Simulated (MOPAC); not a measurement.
# PM6 run of the pair SiH4S···CH4Ge

What is the vertical ionisation energy of the pair SiH4S···CH4Ge at PM6? 

The calculation is run with MOPAC 23.2.5.

4 further runs of the same task are left out: 4 that didn't finish.

### 1 Starting point

The species is CH8GeSSi (12 atoms), meant as a singlet with charge 0. The shape was relaxed beforehand at PM6.

Bond lengths: Ge2–C3 1.736 Å, Si1–S4 2.167 Å, Si1–H5 1.478 Å, Si1–H6 1.479 Å, Si1–H7 1.478 Å, Ge2–H8 1.503 Å, Ge2–H9 1.503 Å, C3–H10 1.080 Å, C3–H11 1.081 Å, S4–H12 1.356 Å. Some angles: Ge2–C3–H10 124.1°, Ge2–C3–H11 124.1°, C3–Ge2–H8 120.0°, C3–Ge2–H9 120.0°, Si1–S4–H12 102.7°, S4–Si1–H5 110.8°, S4–Si1–H6 104.8°, S4–Si1–H7 110.8°, H10–C3–H11 111.8°, H8–Ge2–H9 120.0°.

### 2 Vibrational wavenumbers at PM6

The input, input.mop:

```
FORCE THERMO(200,600,200) PM6 AUX(PRECISION=6) T=10M THREADS=1
CH8GeSSi, PM6
[SiH3][GeH2][CH2]S
Si    -3.276928 1     2.105842 1    -4.391849 1
Ge     3.038311 1    -2.420902 1     3.796063 1
C      2.177390 1    -1.823275 1     2.412277 1
S     -2.252177 1     2.375508 1    -2.501556 1
H     -2.316683 1     2.105363 1    -5.515127 1
H     -4.198427 1     3.258964 1    -4.490165 1
H     -4.027287 1     0.832824 1    -4.406182 1
H      3.368590 1    -3.883622 1     3.902390 1
H      3.453733 1    -1.475798 1     4.888910 1
H      1.847292 1    -2.441892 1     1.590299 1
H      1.906049 1    -0.787054 1     2.269114 1
H     -1.425292 1     1.302014 1    -2.455293 1
```

The run is started by

```sh
$ mopac input.mop
```

input.out:

```text
MOPAC v23.2.5
PM6 CALCULATION RESULTS
[...]
           Empirical Formula: C H8 Si Ge S  =    12 atoms
      MOLECULAR POINT GROUP   :   C1
[...]
 DIPOLE           X         Y         Z       TOTAL
 POINT-CHG.    -1.022     2.114    -1.384     2.725
 HYBRID         0.582    -0.669     0.517     1.027
 SUM           -0.440     1.445    -0.866     1.741
          GRADIENT NORM =   0.00796
[...]
         ENERGY IS NOT MEANINGFULL. ZERO POINT ENERGY PRINTED
[...]
 FREQUENCY           -34.62         C  3 -- H 11         +24.8% (-99.9%)      4.2%
[...]
 FREQUENCY           -20.45         Ge 2 -- C  3         +45.2% (-99.9%)      0.0%
[...]
 FREQUENCY          2392.87         Ge 2 -- H  8         +50.1% ( 69.5%)     99.7%
[...]
 FREQUENCY          2671.78         S  4 -- H 12         +99.9% (100.0%)    100.0%
[...]
 FREQUENCY          2715.72         C  3 -- H 11         +50.1% ( 72.7%)     97.9%
[...]
 FREQUENCY          2766.76         C  3 -- H 10         +50.3% ( 69.8%)     96.4%
[...]
   TEMP. (K)   PARTITION FUNCTION   H.O.F.    ENTHALPY  HEAT CAPACITY ENTROPY
                                   KCAL/MOL   CAL/MOLE    CAL/K/MOL  CAL/K/MOL
 298.00  VIB.     0.3845D+08                  4926.5233    25.9063    51.2383
         ROT.     0.1814D+07                   888.2803     2.9808    31.6188
         INT.     0.6976D+14                  5814.8036    28.8871    82.8571
         TRA.     0.1826D+28                  1480.4672     4.9680    40.9797
         TOT.                       41.071    7295.2708    33.8551   123.8368
 200.00  VIB.     0.1935D+07                  2698.3456    19.4010    42.2581
         ROT.     0.9975D+06                   596.1613     2.9808    30.4301
[...]
           FORCE CONSTANT IN CARTESIAN COORDINATES (Millidynes/A)
    ATOM   CHEMICAL       X               Y               Z
   NUMBER   SYMBOL  FORCE CONSTANT  FORCE CONSTANT  FORCE CONSTANT
      1      Si        3.791132        4.310199        4.114501
      2      Ge        6.534504        2.751385        2.817524
      3       C        7.420264        3.578915        3.641824
      4       S        3.452125        2.642086        0.664853
      5       H        0.342429        2.016745        0.749126
      6       H        1.433655        1.282230        0.382435
      7       H        0.265336        0.347564        2.495638
      8       H        1.230630        1.070580        1.335883
      9       H        0.826194        1.474371        1.336478
     10       H        1.543880        1.872779        1.683340
[...]
 * JOB ENDED NORMALLY *
[...]
```

Wall time 0.4 s (1 thread of Arm Neoverse V1, shared host).

### 3 The doublet cation: the energy at PM6

The input, job.mop:

```
PM6 UHF CHARGE=1 DOUBLET DISP 1SCF AUX(PRECISION=9) THREADS=1
PM6 energy

Si -3.276928 1 2.105842 1 -4.391849 1
Ge 3.038311 1 -2.420902 1 3.796063 1
C 2.177390 1 -1.823275 1 2.412277 1
S -2.252177 1 2.375508 1 -2.501556 1
H -2.316683 1 2.105363 1 -5.515127 1
H -4.198427 1 3.258964 1 -4.490165 1
H -4.027287 1 0.832824 1 -4.406182 1
H 3.368590 1 -3.883622 1 3.902390 1
H 3.453733 1 -1.475798 1 4.888910 1
H 1.847292 1 -2.441892 1 1.590299 1
H 1.906049 1 -0.787054 1 2.269114 1
H -1.425292 1 1.302014 1 -2.455293 1
```

The run is started by

```sh
$ mopac job.mop
```

job.out, cut to the lines that bear on the results:

```text
MOPAC v23.2.5
PM6 CALCULATION RESULTS
[...]
           Empirical Formula: C H8 Si Ge S  =    12 atoms
      MOLECULAR POINT GROUP   :   C1
[...]
     SCF FIELD WAS ACHIEVED
[...]
                              SUM =        231.11101 KCAL/MOL = FINAL HEAT OF FORMATION
          TOTAL ENERGY            =       -548.94525 EV
          ELECTRONIC ENERGY       =      -1538.26249 EV
          CORE-CORE REPULSION     =        989.31723 EV
          COSMO AREA              =        196.17 SQUARE ANGSTROMS
          COSMO VOLUME            =        174.35 CUBIC ANGSTROMS
          IONIZATION POTENTIAL    =         10.882569 EV
          ALPHA SOMO LUMO (EV)    =        -10.883 -6.883
          BETA  SOMO LUMO (EV)    =        -10.883 -8.010
          NO. OF ALPHA ELECTRONS  =         13
          NO. OF BETA  ELECTRONS  =         12
          MOLECULAR WEIGHT        =        152.8097         POINT GROUP:  C1
[...]
                             CARTESIAN COORDINATES
   1   Si       -3.276928000     2.105842000    -4.391849000
[...]
              NET ATOMIC CHARGES AND DIPOLE CONTRIBUTIONS
  ATOM NO.   TYPE          CHARGE      No. of ELECS.   s-Pop       p-Pop       d-Pop
    1         Si           0.370861        3.6291     1.20884     1.83817     0.58213
    2         Ge           1.012697        2.9873     1.19721     1.79010
    3          C          -0.495094        4.4951     1.19470     3.30039
    4          S          -0.537684        6.5377     1.91110     4.51642     0.11017
    5          H          -0.015262        1.0153     1.01526
    6          H          -0.005550        1.0055     1.00555
    7          H          -0.017000        1.0170     1.01700
    8          H           0.024573        0.9754     0.97543
    9          H           0.025319        0.9747     0.97468
   10          H           0.215658        0.7843     0.78434
   11          H           0.216847        0.7832     0.78315
   12          H           0.204634        0.7954     0.79537
 DIPOLE           X         Y         Z       TOTAL
 POINT-CHG.    10.958   -10.847    11.861    19.453
 HYBRID         0.110     0.647     0.579     0.875
 SUM           11.069   -10.199    12.440    19.527
[...]
                    (S**2)  =    0.753184
[...]
 * JOB ENDED NORMALLY *
[...]
```

It took 0.04 s on 1 thread of Arm Neoverse V1, shared host.

### 4 Outcome

At PM6:

| quantity | value |
| --- | --- |
| run 2, PM6: heat of formation | 41.1 kcal/mol |
| run 2, PM6: lowest harmonic wavenumber | 35i cm⁻¹ (imaginary) |
| run 2, PM6: highest harmonic wavenumber | 2767 cm⁻¹ |
| doublet cation: total energy | -20.17337 Eh |
| doublet cation: HOMO energy (over α and β) | -10.88 eV |
| doublet cation: LUMO energy (over α and β) | -8.01 eV |
| doublet cation: heat of formation | 231.1 kcal/mol |
| doublet cation: ⟨S²⟩ | 0.753 |
| vertical ionisation energy (to the doublet cation) | 8.241 eV |

In words: Removing an electron at fixed nuclei costs 8.24 eV (190 kcal/mol). 3 modes are imaginary (lowest 35i cm⁻¹); so small a value may be numerical noise or a very soft motion.
